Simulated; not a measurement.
# LuN: how the settings move a single-point run

How sensitive is a single-point run of LuN to its settings? A reference run comes first, then six runs with altered input.

Computed with an electronic-structure code (reference: DFT, PBEsol, plane waves, PAW, unless a step's input says otherwise).

1 further run of the same task is left out (it didn't finish).

## (1) The structure to begin with

It takes space group Fm-3m (No. 225, cubic). Conventional cell: a = 4.738 Å, b = 4.738 Å, c = 4.738 Å, α = 90.00°, β = 90.00°, γ = 90.00°. Lu (site symmetry m-3m) is surrounded by 6 N at 2.37 Å. Around N (site symmetry m-3m) lie 6 Lu at 2.37 Å.

Structure file:

```cif
data_structure
_symmetry_space_group_name_H-M 'P 1'
_symmetry_Int_Tables_number 1
_cell_length_a 3.3501
_cell_length_b 3.3501
_cell_length_c 3.3501
_cell_angle_alpha 60.000
_cell_angle_beta 60.000
_cell_angle_gamma 60.000
_cell_volume 26.59
loop_
_atom_site_label
_atom_site_type_symbol
_atom_site_fract_x
_atom_site_fract_y
_atom_site_fract_z
_atom_site_occupancy
Lu1 Lu 0.00000 0.00000 0.00000 1
N1 N 0.50000 0.50000 0.50000 1
```

## (2) The reference run

The input, input.yaml:

```yaml
crystal:
  lattice:
    - [0.0, 2.3689074903, 2.3689074903]
    - [2.3689074903, 0.0, 2.3689074903]
    - [2.3689074903, 2.3689074903, 0.0]
  atoms:
    - { symbol: Lu, position: [0.0, 0.0, 0.0] }
    - { symbol: "N", position: [0.5, 0.5, 0.5] }
kpoints:
  mp_grid: { grid: [6, 6, 6] }
hamiltonian:
  xc: pbesol
scf:
  occupations: { method: fermi_dirac, width: 0.02 }
  n_extra_bands: 4
output:
  forces: true
  stress: true
  eigenvalues: true
```

Started as:

```console
$ dft run input.yaml --threads 4 --pin off --max-ram 3686MiB --backend cpu --events-out ev --progress --plain --runs-dir out
```

## (3) Changed: preconditioner none

Changes to input.yaml since step 2:

```diff
@@ -15,2 +15,3 @@
   n_extra_bands: 4
+  mixing: { preconditioner: none }
 output:
```

## (4) Changed: mp_grid.shift [0, 0, 0.5]

Changes to input.yaml since step 2:

```diff
@@ -9,3 +9,3 @@
 kpoints:
-  mp_grid: { grid: [6, 6, 6] }
+  mp_grid: { grid: [6, 6, 6], shift: [0, 0, 0.5] }
 hamiltonian:
```

## (5) Changed: ecutwfc 750

Changes to input.yaml since step 2:

```diff
@@ -19 +19,3 @@
   eigenvalues: true
+basis:
+  ecutwfc: 750
```

## (6) Changed: mixing.ndim 1

Changes to input.yaml since step 2:

```diff
@@ -15,2 +15,4 @@
   n_extra_bands: 4
+  mixing: { ndim: 1 }
+  max_iter: 50
 output:
```

## (7) Changing settings: dispersion d4

Changes to input.yaml since step 2:

```diff
@@ -12,2 +12,3 @@
   xc: pbesol
+  dispersion: d4
 scf:
```

## (8) Changed: ecutwfc 900

Changes to input.yaml since step 2:

```diff
@@ -19 +19,3 @@
   eigenvalues: true
+basis:
+  ecutwfc: 900
```

Q: Predict the outcome of this session. Wanted: for each run, ending; energy change; pressure; gap; force.

**Answer**, as computed:

```
                         run     ending                                     energy change  pressure (GPa)  gap (eV)  force (eV/Å)  cycles    time
                   reference  converged                                                 0            -4.2      0.00          0.00       7  0.53 s
      1: preconditioner none  converged                                      0.0 meV/atom            -4.2      0.00          0.00       7  0.52 s
2: mp_grid.shift [0, 0, 0.5]  converged                                     -4.4 meV/atom            -4.0      0.68          0.00       7  0.61 s
              3: ecutwfc 750  converged                                     -3.2 meV/atom            -4.2      0.00          0.00       6  0.73 s
            4: mixing.ndim 1  converged                                      0.0 meV/atom            -4.2      0.00          0.00      23  0.78 s
            5: dispersion d4  converged  -164.4 meV/atom (offset of the dispersion model)            -6.4      0.00          0.00       7  0.58 s
              6: ecutwfc 900  converged                                     -3.3 meV/atom            -4.2      0.00          0.00       6  0.77 s
```

Residual by cycle in the longest SCF loop of each run; runs are numbered as in the table. The quantity is the density residual dr2, in eV.

```
cycle  reference   run 1   run 2   run 3   run 4   run 5   run 6
    1     0.0636  0.0636  0.0584  0.0626  0.0636  0.0636  0.0617
    3     8.9e-5  1.1e-4  7.4e-5  1.1e-4  3.5e-4  8.9e-5  7.2e-5
    5     2.6e-6  2.3e-6  2.4e-6  2.7e-6  6.5e-5  2.6e-6  7.8e-7
    7     1.7e-9  9.6e-9  2.2e-9       -  1.3e-5  1.7e-9       -
    9          -       -       -       -  3.1e-6       -       -
   11          -       -       -       -  8.6e-7       -       -
   13          -       -       -       -  2.9e-7       -       -
   15          -       -       -       -  1.0e-7       -       -
   17          -       -       -       -  3.8e-8       -       -
   19          -       -       -       -  1.4e-8       -       -
   21          -       -       -       -  5.2e-9       -       -
   23          -       -       -       -  1.9e-9       -       -
```

What this shows: Of the converged runs whose energies compare with the reference's, «mp_grid.shift [0, 0, 0.5]» moves the energy most (-4.4 meV/atom). The pressure spans -6.4 to -4.0 GPa over the reference and the converged variants. The gap spans 0.00 to 0.68 eV over the reference and the converged variants (gaps read on unlike meshes, which can miss the band edges).

Cost: 7 timed runs behind this (inputs of 2 atoms) took 0.52 to 0.78 s of wall time each (median 0.61 s), on 4 threads of Arm Neoverse V1. For example: PBEsol single point, 0.53 s. The hosts were shared with other jobs. The program was a development build.
